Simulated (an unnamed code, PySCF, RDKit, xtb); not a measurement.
# Which structure has the formula C2H4BBr?

Given the formula C2H4BBr and nothing else, which arrangement of the atoms is the most stable in the gas at 298.15 K, and what are its properties?

Plan: many cheap relaxations first (GFN2-xTB), then density-functional screening, relaxation at B3LYP/6-31G*, vibrations and a final energy. The numbers are computed, not measured.

4 further runs of the same task are left out: 4 set aside as unsound or not needed.

## (1) Drawing up candidates

All bonding patterns within simple valence rules are listed by program: one Lewis structure each, at most two rings and one unusual centre or charged pair. O–O, O–halogen and N–halogen bonds and N–N–N chains are not drawn. That gives 39 candidates.

c022 B[C@H]([CH])Br; c024 [BH3-]/[C+]=C/Br; c069 Br[B@@H-]1[CH+]C1; c081 B=C(C)Br; c133 C=[B-]([CH2+])Br; c174 [B][C@H](C)Br (triplet); c179 [CH2+]/[BH-]=C\Br; c268 Br[C+]1[BH2-]C1; c273 C=[C+][BH2-]Br; c343 BC(=C)Br; c396 B/C=C\Br; c426 C/C=B/Br; c439 C/B=C\Br; c451 [B][C@H](C)Br; c463 [CH]CBBr; c470 [CH+]=[B-](C)Br; c483 BC[C]Br (triplet); c517 C=CBBr; c525 B=CCBr; c592 Br[C@@H]1BC1; c597 BC[C]Br; c622 [CH+]=[BH-]CBr; c623 B/C=C/Br; c624 [B]CCBr; c628 [BH3-]/[C+]=C\Br; c669 C/[C+]=[BH-]/Br; c722 [CH2+]/[BH-]=C/Br; c745 C/[BH-]=[C+]\Br; c774 C=BCBr; c782 BrB1CC1; c796 C/[BH-]=[C+]/Br; c809 [BH2-]=[C+]CBr; c826 Br[C@@H]1[BH2-][CH+]1; c856 B[C@H]([CH])Br (triplet); c872 C/[C+]=[BH-]\Br; c873 C/C=B\Br; c915 C/B=C/Br; c974 [CH]CBBr (triplet); c986 [B]CCBr (triplet).

Candidates are built by distance geometry, with a force field where one applies, in up to four conformers (letters a to d). 16 starts with atoms placed at random are added, to find patterns that the rules miss.

## (2) First filter: tight binding

All 63 starts are relaxed the same way. One of them, c592a (enumerated, embedded by distance geometry and UFF), in full:

start.xyz

```xyz
8
c592a
C     -0.180679     0.827846     1.337468
C      0.546198    -0.325490     0.874092
B     -0.804451     0.072383     0.059841
Br    -1.330848     0.649195     2.887539
H      0.255954     1.817494     1.064608
H     -1.583092    -0.110156    -0.836290
H      0.385556    -1.268034     1.516040
H      1.489874    -0.196659     0.324644
```

Started as:

```sh
$ xtb start.xyz --gfn 2 --opt
```

What it wrote, cut to the lines that bear on the results:

```text
* xtb version 6.7.1
[...]
          :  # basis functions                  26          :
[...]
          :  # electrons                        22          :
[...]
          :  Hamiltonian                  GFN2-xTB          :
[...]
          :  net charge                          0          :
          :  unpaired electrons                  0          :
[...]
   *** convergence criteria satisfied after 14 iterations ***
[...]
   *** GEOMETRY OPTIMIZATION CONVERGED AFTER 9 ITERATIONS ***
[...]
   *** convergence criteria satisfied after 3 iterations ***
[...]
         ::                     SUMMARY                     ::
         :::::::::::::::::::::::::::::::::::::::::::::::::::::
         :: total energy             -11.572432611366 Eh    ::
         :: gradient norm              0.000559409327 Eh/a0 ::
         :: HOMO-LUMO gap              2.728421656245 eV    ::
         ::.................................................::
         :: SCC energy               -11.690629354116 Eh    ::
         :: -> isotropic ES            0.026117337809 Eh    ::
         :: -> anisotropic ES          0.001088121879 Eh    ::
         :: -> anisotropic XC          0.001603948537 Eh    ::
         :: -> dispersion             -0.003932443443 Eh    ::
         :: repulsion energy           0.118196742750 Eh    ::
         :: add. restraining           0.000000000000 Eh    ::
         :: total charge               0.000000000000 e     ::
         :::::::::::::::::::::::::::::::::::::::::::::::::::::
[...]
        11        2.0000           -0.3867932             -10.5252 (HOMO)
        12                         -0.2865255              -7.7968 (LUMO)
[...]
     #   Z          covCN         q      C6AA      α(0)
     1   6          3.718    -0.017    21.003     6.547
     2   6          3.753    -0.144    23.334     6.888
     3   5          2.774     0.253    17.558     7.007
     4  35          0.962    -0.208   190.797    22.271
     5   1          0.926     0.047     2.355     2.400
     6   1          0.944    -0.045     3.969     3.115
     7   1          0.925     0.062     2.173     2.305
     8   1          0.925     0.052     2.296     2.370
[...]
     #   Z sym  total        # sym  WBO       # sym  WBO       # sym  WBO
 ---------------------------------------------------------------------------
     1   6      3.863 --     3      0.986     2      0.978     5      0.962
                             4      0.925
     2   6      3.938 --     3      1.026     1      0.978     8      0.951
                             7      0.949
     3   5      3.116 --     2      1.026     1      0.986     6      0.979
     4  35      1.033 --     1      0.925
     5   1      0.998 --     1      0.962
     6   1      0.998 --     3      0.979
     7   1      0.996 --     2      0.949
     8   1      0.997 --     2      0.951
 ---------------------------------------------------------------------------
[...]
molecular dipole:
                 x           y           z       tot (Debye)
 q only:        0.383      -0.185      -1.003
   full:        0.828      -0.092      -1.307       3.941
molecular quadrupole (traceless):
[...]
          | TOTAL ENERGY              -11.572432611366 Eh   |
          | GRADIENT NORM               0.000559409327 Eh/α |
          | HOMO-LUMO GAP               2.728421656245 eV   |
           -------------------------------------------------
[...]
```

## (3) What the search left

60 of the 63 relaxations converged; 19 ended on a minimum already found. 41 distinct structures remain, the lowest 22 here:

| label | start | SMILES after | spin | energy (kcal/mol) | note |
| --- | --- | --- | --- | --- | --- |
| c517b | drawn | C=CBBr | singlet | 0.0 |  |
| c069a | drawn | C=CBBr | singlet | 0.3 | bonds changed |
| c782a | drawn | BrB1CC1 | singlet | 13.8 |  |
| c470a | drawn | C/C=B/Br | singlet | 16.8 | bonds changed |
| c623a | drawn and random | B/C=C/Br | singlet | 24.8 |  |
| c273a | drawn and random | [CH2][C]1[BH2][Br]1 ‡ | singlet | 25.3 | bonds changed |
| c396a | drawn | B/C=C\Br | singlet | 26.6 |  |
| c268a | drawn | BC(=C)Br | singlet | 27.0 | bonds changed |
| c022a | drawn and random | BBr.C#C | singlet | 34.1 | fell apart |
| c323 | random and drawn | Br[C@@H]1BC1 | singlet | 36.5 |  |
| c872a | drawn and random | [CH3][C]1[BH][Br]1 ‡ | singlet | 38.4 | bonds changed |
| c809a | drawn | B=CCBr | singlet | 42.3 | bonds changed |
| c601 | random | C#CBBr.[H][H] | singlet | 44.7 | fell apart |
| c188 | random | C#CBBr.[H][H] | singlet | 44.9 | fell apart |
| c622b | drawn | C=BCBr | singlet | 45.1 | bonds changed |
| c133a | drawn | C=[B-]([CH2+])Br | singlet | 50.2 |  |
| c419 | random | B1C=C1.Br | singlet | 56.1 | fell apart |
| c907 | random | [BH2-]=[C+]CBr | singlet | 60.4 |  |
| c722a | drawn | [CH2+]/[BH-]=C/Br | singlet | 65.3 |  |
| c179a | drawn | [CH2+]/[BH-]=C\Br | singlet | 65.8 |  |
| c796a | drawn | C/[BH-]=[C+]/Br | singlet | 67.3 |  |
| c265 | random | CB[C]Br | singlet | 67.6 |  |

‡ marks the bonded skeleton alone, with all bonds drawn single: no Lewis structure was assigned that passes a check against the bond lengths.

GFN2-xTB has no spin polarisation, so it can't rank spin states and is rough for open shells.

## (4) Screening with a density functional

A choice of the minima (the low ones first, few conformers of a pattern, up to a cap) and the lowest that fell apart get a single point at r2SCAN-D4/def2-SVP on the tight-binding geometry, and one at HF/STO-3G for comparison. The lowest singlets are also tried as triplets at the same geometry (label ending in t). The first, c517b:

input.yaml

```yaml
crystal:
  periodic: [false, false, false]
  atoms:
    - {symbol: C, position_ang: [0.949364, 0.277210, 2.224045]}
    - {symbol: C, position_ang: [1.103521, -1.043141, 2.352889]}
    - {symbol: B, position_ang: [0.910606, -2.068856, 1.216393]}
    - {symbol: Br, position_ang: [0.419013, -1.512034, -0.496338]}
    - {symbol: H, position_ang: [0.667770, 0.725371, 1.282424]}
    - {symbol: H, position_ang: [1.092495, 0.961521, 3.045559]}
    - {symbol: H, position_ang: [1.384698, -1.417744, 3.331740]}
    - {symbol: H, position_ang: [1.064139, -3.218610, 1.388520]}
basis:
  gaussian:
    orbitals: def2-SVP
hamiltonian:
  xc: r2scan
  dispersion: d4
scf:
  lower_state_search: "off"
```

Started as:

```sh
$ dft run input.yaml --threads 2 --pin off --max-ram 4350MiB --events-out events.jsonl --progress --plain --runs-dir runs
```

What it wrote, cut to the lines that bear on the results:

```text
Warning: RAYON_NUM_THREADS=2 ignored (pool sized by the plan → 2); use --threads N
Functional definition: r2SCAN
  name "r2SCAN"
[...]
1047 factors; their error is unknown
[...]
mean field -72849.28031077 eV, -2677.1616724052 hartree, gradient 5.2e-6 eV, S^2 0.000000; 0 other end points of the search recorded, 0 dependent functions left out
reference -72849.28031925 eV, -2677.1616727168 hartree; 28, 28 occupied and 66, 66 virtual orbitals, 1047 factors
Total energy: -72849.31765615 eV, -2677.1630448224 hartree
Checks for a lower state left out: stability, starts, cluster_reference, orbital_swaps, neighbouring_geometries, increment
```

It took 1.7 s on 2 threads of Arm Neoverse V1, shared host.

Relative energies in kcal/mol, each column from its lowest structure that stays in one piece:

| label | SMILES | spin | GFN2-xTB | HF/STO-3G | r2SCAN-D4/def2-SVP |
| --- | --- | --- | --- | --- | --- |
| c069a | C=CBBr | singlet | 0.3 | 0.0 | 0.0 |
| c517b | C=CBBr | singlet | 0.0 | 0.4 | 0.9 |
| c782a | BrB1CC1 | singlet | 13.8 | 4.1 | 10.6 |
| c470a | C/C=B/Br | singlet | 16.8 | 23.5 | 21.3 |
| c623a | B/C=C/Br | singlet | 24.8 | 29.1 | 33.1 |
| c396a | B/C=C\Br | singlet | 26.6 | 31.3 | 35.7 |
| c268a | BC(=C)Br | singlet | 27.0 | 32.0 | 35.8 |
| c273a | [CH2][C]1[BH2][Br]1 ‡ | singlet | 25.3 | 37.1 | 37.6 |
| c022a | BBr.C#C | singlet | 34.1 | 64.5 | 58.5 |
| c069at | C=CBBr | triplet | – | – | 79.0 |
| c782at | BrB1CC1 | triplet | – | – | 86.3 |

‡ marks the bonded skeleton alone, with all bonds drawn single: no Lewis structure was assigned that passes a check against the bond lengths.

## (5) Third filter: density-functional geometries

3 candidates are relaxed at B3LYP/6-31G* (chosen among the lowest in one piece). The first, c069a:

input.yaml

```yaml
crystal:
  periodic: [false, false, false]
  atoms:
    - {symbol: C, position_ang: [-0.484845, -0.169808, 0.782479]}
    - {symbol: C, position_ang: [0.612158, -0.693111, 0.230827]}
    - {symbol: B, position_ang: [-0.498426, 1.164670, 1.551967]}
    - {symbol: Br, position_ang: [-2.095807, 1.791478, 2.286426]}
    - {symbol: H, position_ang: [0.467811, 1.811326, 1.696927]}
    - {symbol: H, position_ang: [-1.409798, -0.728739, 0.672913]}
    - {symbol: H, position_ang: [0.604889, -1.629169, -0.305833]}
    - {symbol: H, position_ang: [1.565918, -0.193385, 0.297706]}
basis:
  gaussian:
    orbitals: 6-31G_st_-spherical.json
hamiltonian:
  xc: {name: B3LYP}
scf:
  lower_state_search: off
relax:
  f_tol: 0.003
```

The basis set 6-31G* is read from a file made from the Basis Set Exchange's data (not shown).

Started as:

```sh
$ dft run input.yaml --threads 2 --pin off --max-ram 4350MiB --events-out events.jsonl --progress --plain --runs-dir runs
```

What it wrote, cut to the lines that bear on the results:

```text
Warning: RAYON_NUM_THREADS=2 ignored (pool sized by the plan → 2); use --threads N
[...]
Functional definition: B3LYP
  name "B3LYP"
[...]
969 factors; integrals over basis functions are off by at most 3.7e-4 eV
[...]
mean field -72854.48313890 eV, -2677.3528728123 hartree, gradient 3.3e-6 eV, S^2 0.000000; 0 other end points of the search recorded, 0 dependent functions left out
[...]
reference -72854.48334488 eV, -2677.3528803819 hartree; 28, 28 occupied and 54, 54 virtual orbitals, 969 factors
relax step   1: F+E_penalty+E_count = -72854.48313890 eV  Δ(F+E_penalty+E_count) = +0.000e0 eV  max|allowed force component| = 1.102e0 eV/Å  Δτ_max = 0.0000 Å  (14 SCF iters, accepted)
[...]
relax step   6: F+E_penalty+E_count = -72854.55025581 eV  Δ(F+E_penalty+E_count) = -3.188e-6 eV  max|allowed force component| = 3.623e-3 eV/Å  Δτ_max = 0.0016 Å  (12 SCF iters, accepted)
[...]
Total energy: -72854.55046469 eV, -2677.3553469893 hartree
Atom 0 at    -0.518331    -0.196172     0.775982 Å, force     0.000379     0.000567     0.000020 eV/Å
Atom 1 at     0.614485    -0.684039     0.233860 Å, force    -0.000488    -0.000073     0.000048 eV/Å
Atom 2 at    -0.494121     1.134680     1.534680 Å, force    -0.000400     0.000056    -0.000709 eV/Å
Atom 3 at    -2.104351     1.860969     2.324199 Å, force    -0.000004    -0.000060     0.000128 eV/Å
Atom 4 at     0.496417     1.779957     1.675916 Å, force     0.000401    -0.000071     0.000299 eV/Å
Atom 5 at    -1.439267    -0.767769     0.660558 Å, force     0.000183    -0.000460     0.000101 eV/Å
Atom 6 at     0.648580    -1.624480    -0.314101 Å, force    -0.000002     0.000071    -0.000055 eV/Å
Atom 7 at     1.558487    -0.149884     0.322318 Å, force    -0.000069    -0.000031     0.000168 eV/Å
Dipole moment:     0.286560    -0.323785    -0.252208 e Å
Checks for a lower state left out: stability, starts, cluster_reference, orbital_swaps, neighbouring_geometries, increment
```

Wall time 13 s (2 threads of Arm Neoverse V1, shared host).

Energy change by step (eV): 0.0000, -0.0549, -0.0647, -0.0669, -0.0671, -0.0671, -0.0671.

After the run. Bond lengths: C1–C2 1.347 Å, C1–B3 1.532 Å, B3–Br4 1.935 Å, B3–H5 1.191 Å, C1–H6 1.090 Å, C2–H7 1.089 Å, C2–H8 1.088 Å. Angles: C2–C1–B3 120.0°, C1–B3–Br4 121.0°, C1–C2–H7 122.8°, C1–C2–H8 121.3°, C2–C1–H6 118.5°, B3–C1–H6 121.4°, C1–B3–H5 122.9°, Br4–B3–H5 116.1°, H7–C2–H8 116.0°.

## (6) Ranking at B3LYP/6-31G*

| label | spin | r2SCAN-D4/def2-SVP (kcal/mol) | B3LYP/6-31G*, relaxed (kcal/mol) | time |
| --- | --- | --- | --- | --- |
| c069a | singlet | 0.0 | 0.0 | 13 s |
| c517b | singlet | 0.9 | 1.5 | 14 s |
| c782a | singlet | 10.6 | 17.5 | 11 s |

c069a: Bond lengths: C1–C2 1.347 Å, C1–B3 1.532 Å, B3–Br4 1.935 Å, B3–H5 1.191 Å, C1–H6 1.090 Å, C2–H7 1.089 Å, C2–H8 1.088 Å. Angles: C2–C1–B3 120.0°, C1–B3–Br4 121.0°, C1–C2–H7 122.8°, C1–C2–H8 121.3°, C2–C1–H6 118.5°, B3–C1–H6 121.4°, C1–B3–H5 122.9°, Br4–B3–H5 116.1°, H7–C2–H8 116.0°.

c517b: Bond lengths: C1–C2 1.346 Å, C2–B3 1.539 Å, B3–Br4 1.941 Å, C1–H5 1.088 Å, C1–H6 1.088 Å, C2–H7 1.092 Å, B3–H8 1.190 Å. Angles: C1–C2–B3 125.4°, C2–B3–Br4 122.3°, C1–C2–H7 117.5°, B3–C2–H7 117.2°, C2–C1–H5 121.4°, C2–C1–H6 122.4°, C2–B3–H8 123.0°, Br4–B3–H8 114.7°, H5–C1–H6 116.2°.

c782a: Bond lengths: C1–C2 1.573 Å, C1–B3 1.523 Å, C2–B3 1.523 Å, B3–Br4 1.895 Å, C1–H5 1.090 Å, C1–H6 1.090 Å, C2–H7 1.090 Å, C2–H8 1.090 Å. Some angles: C1–C2–B3 58.9°, C2–C1–B3 58.9°, C1–B3–C2 62.2°, C1–B3–Br4 148.9°, C2–B3–Br4 148.9°, C1–C2–H7 117.1°, C1–C2–H8 117.1°, B3–C2–H7 120.6°, B3–C2–H8 120.6°, C2–C1–H5 117.1°.

## (7) Are they minima? Harmonic frequencies

The lowest few in one piece go on as finalists. Harmonic vibrations at B3LYP/6-31G* test each finalist and give the zero-point energy and the thermal terms. The first, c069a:

input.yaml

```yaml
crystal:
  periodic: [false, false, false]
  atoms:
    - {symbol: C, position_ang: [-0.518331, -0.196172, 0.775982]}
    - {symbol: C, position_ang: [0.614485, -0.684039, 0.233860]}
    - {symbol: B, position_ang: [-0.494121, 1.134680, 1.534680]}
    - {symbol: Br, position_ang: [-2.104351, 1.860969, 2.324199]}
    - {symbol: H, position_ang: [0.496417, 1.779957, 1.675916]}
    - {symbol: H, position_ang: [-1.439267, -0.767769, 0.660558]}
    - {symbol: H, position_ang: [0.648580, -1.624480, -0.314101]}
    - {symbol: H, position_ang: [1.558487, -0.149884, 0.322318]}
basis:
  gaussian:
    orbitals: 6-31G_st_-spherical.json
scf:
  lower_state_search: "off"
hamiltonian:
  xc: {name: B3LYP}
phonons: {}
```

The basis set 6-31G* is read from a file made from the Basis Set Exchange's data (not shown).

Started as:

```sh
$ dft run input.yaml --threads 2 --pin off --max-ram 4350MiB --events-out events.jsonl --progress --plain --runs-dir runs
```

What it wrote, cut to the lines that bear on the results:

```text
Warning: RAYON_NUM_THREADS=2 ignored (pool sized by the plan → 2); use --threads N
Functional definition: B3LYP
  name "B3LYP"
[...]
969 factors; integrals over basis functions are off by at most 4.0e-4 eV
[...]
mean field -72854.55025783 eV, -2677.3553393873 hartree, gradient 4.2e-6 eV, S^2 0.000000; 0 other end points of the search recorded, 0 dependent functions left out
[...]
reference -72854.55046494 eV, -2677.3553469984 hartree; 28, 28 occupied and 54, 54 virtual orbitals, 969 factors
[...]
969 factors; integrals over basis functions are off by at most 4.0e-4 eV
mean field -72854.55003588 eV, -2677.3553312310 hartree, gradient 1.9e-6 eV, S^2 0.000000; 0 other end points of the search recorded, 0 dependent functions left out
[...]
reference -72854.55024302 eV, -2677.3553388432 hartree; 28, 28 occupied and 54, 54 virtual orbitals, 969 factors
[...]
Atom 1 at     0.614485    -0.684039     0.233860 Å, force    -0.000500    -0.000051     0.000063 eV/Å
Atom 2 at    -0.494121     1.134680     1.534680 Å, force    -0.000392     0.000087    -0.000696 eV/Å
Atom 3 at    -2.104351     1.860969     2.324199 Å, force     0.000006    -0.000064     0.000125 eV/Å
Atom 4 at     0.496417     1.779957     1.675916 Å, force     0.000385    -0.000082     0.000296 eV/Å
Atom 5 at    -1.439267    -0.767769     0.660558 Å, force     0.000176    -0.000462     0.000102 eV/Å
Atom 6 at     0.648580    -1.624480    -0.314101 Å, force    -0.000003     0.000067    -0.000058 eV/Å
Atom 7 at     1.558487    -0.149884     0.322318 Å, force    -0.000076    -0.000034     0.000168 eV/Å
Dipole moment:     0.286561    -0.323786    -0.252209 e Å
Vibrations: 105.37 210.12 325.59 549.38 699.16 820.51 951.44 1028.24 1056.09 1110.48 1124.36 1327.53 1471.90 1668.85 2698.64 3148.79 3161.21 3231.91 cm⁻¹, zero-point energy 1.530557 eV
Checks for a lower state left out: stability, starts, cluster_reference, orbital_swaps, neighbouring_geometries, increment
```

Wall time 73 s (2 threads of Arm Neoverse V1, shared host).

## (8) Thermal terms of the finalists

At 298.15 K and 1 atm, ideal gas, rigid rotor and harmonic oscillator:

| label | SMILES | spin | point group | lowest mode (cm⁻¹) | zero-point (kcal/mol) | G − E (kcal/mol) |
| --- | --- | --- | --- | --- | --- | --- |
| c069a | C=CBBr | singlet | Cs | 105 | 35.3 | 17.0 |
| c517b | C=CBBr | singlet | Cs | 123 | 35.3 | 17.0 |
| c782a | BrB1CC1 | singlet | C2v | 194 | 35.5 | 17.9 |

## (9) Energies at the top level

Single points at CCSD(T)/def2-TZVP on the refined geometries decide the order.

c069a, CCSD(T)/def2-TZVP:

input.yaml, as its differences from that of step 7:

```diff
@@ -13,7 +13,6 @@
   gaussian:
-    orbitals: 6-31G_st_-spherical.json
-scf:
-  lower_state_search: "off"
-hamiltonian:
-  xc: {name: B3LYP}
-phonons: {}
+    orbitals: def2-TZVP
+total_charge: 0
+correlation:
+  method: ccsd_t
+  frozen_orbitals: {Br: 9, B: 1, H: 0, C: 1}
```

Started as:

```sh
$ dft run input.yaml --threads 2 --pin off --max-ram 4350MiB --events-out events.jsonl --progress --plain --runs-dir runs
```

What it wrote, cut to the lines that bear on the results:

```text
Warning: RAYON_NUM_THREADS=2 ignored (pool sized by the plan → 2); use --threads N
Functional definition: HF
  name "HF"
[...]
1118 factors; integrals over basis functions are off by at most 1.3e-3 eV
[...]
mean field -72796.37856733 eV, -2675.2175691917 hartree, gradient 1.7e-6 eV, S^2 0.000000; 0 other end points of the search recorded, 0 dependent functions left out; unrestricted orbitals would lower it
12 core orbitals not correlated: weight in the atoms' cores, before any rotation towards them, 1.000 or more for the frozen orbitals, at most 0.000 for the correlated occupied ones
reference -72796.37856733 eV, -2675.2175691917 hartree; 16, 16 occupied and 137, 137 virtual orbitals, 1118 factors
second order -18.59265839 eV of doubles, -0.00000000 eV of singles
cycle   1  -18.93695061 eV  change   -3.4e-1 eV  update   9.3e-2
[...]
cycle   9  -19.49635061 eV  change   -2.7e-5 eV  update   3.2e-5
perturbative correction -0.81378705 eV, -0.0299061224 hartree
Total energy: -72816.68870498 eV, -2675.9639529837 hartree
```

Wall time 58 s (2 threads of Arm Neoverse V1, shared host); peak memory 1.4 GiB.

## (10) c517b at CCSD(T)/def2-TZVP

input.yaml

```yaml
crystal:
  periodic: [false, false, false]
  atoms:
    - symbol: C
      position_ang: [0.949487, 0.292625, 2.236439]
    - symbol: C
      position_ang: [1.104909, -1.038333, 2.359965]
    - symbol: B
      position_ang: [0.913495, -2.065755, 1.230917]
    - symbol: Br
      position_ang: [0.406257, -1.547316, -0.569263]
    - symbol: H
      position_ang: [0.666284, 0.744646, 1.288538]
    - symbol: H
      position_ang: [1.097866, 0.976387, 3.070184]
    - symbol: H
      position_ang: [1.390356, -1.422835, 3.341035]
    - symbol: H
      position_ang: [1.062952, -3.235702, 1.387418]
basis:
  gaussian:
    orbitals: def2-TZVP
correlation:
  method: ccsd_t
  frozen_orbitals: {Br: 9, B: 1, H: 0, C: 1}
```

Started as:

```sh
$ dft run input.yaml --threads 2 --pin off --max-ram 4350MiB --events-out events.jsonl --progress --plain --runs-dir runs
```

What it wrote, cut to the lines that bear on the results:

```text
Warning: RAYON_NUM_THREADS=2 ignored (pool sized by the plan → 2); use --threads N
Functional definition: HF
  name "HF"
[...]
1118 factors; integrals over basis functions are off by at most 1.1e-3 eV
[...]
mean field -72796.30960327 eV, -2675.2150348092 hartree, gradient 2.1e-6 eV, S^2 0.000000; 0 other end points of the search recorded, 0 dependent functions left out; unrestricted orbitals would lower it
12 core orbitals not correlated: weight in the atoms' cores, before any rotation towards them, 1.000 or more for the frozen orbitals, at most 0.000 for the correlated occupied ones
reference -72796.30960327 eV, -2675.2150348092 hartree; 16, 16 occupied and 137, 137 virtual orbitals, 1118 factors
second order -18.60609551 eV of doubles, -0.00000000 eV of singles
cycle   1  -18.94703685 eV  change   -3.4e-1 eV  update   9.3e-2
[...]
cycle   9  -19.50844883 eV  change   -2.3e-5 eV  update   3.4e-5
perturbative correction -0.81621676 eV, -0.0299954126 hartree
Total energy: -72816.63426885 eV, -2675.9619524929 hartree
```

It took 55 s on 2 threads of Arm Neoverse V1, shared host; peak memory 1.4 GiB.

For c069a, c517b the log finds that unrestricted Hartree-Fock orbitals lie lower, a sign to watch the closed-shell reference there.

(Continued in part 2 of 2.)
